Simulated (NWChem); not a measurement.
|  | SMILES | formula | geometry optimised at |
|---|---|---|---|
| A | [Cl][Zr]([Cl])([OH])[OH] | ZrH2O2Cl2 | PBE0/def2-SVP |
| B | CC(C)(C)N | C4H11N | PBE-D3(BJ)/def2-SVP |
| C | [F][Bi]([F])[F] | BiF3 | PBE-D3(BJ)/def2-SVP |
| D | ClC(C)(F)Cl | C2H3Cl2F | PBE0/def2-SVP |

### Question
Rank by dipole moment, lowest first, as NWChem gives it at TPSS/def2-SVP; def2 core potentials past Kr. Flexible species stand in one conformer each, which need not be the lowest.

### Answer
B (1.16 D), D (1.91 D), A (4.12 D), C (4.76 D)
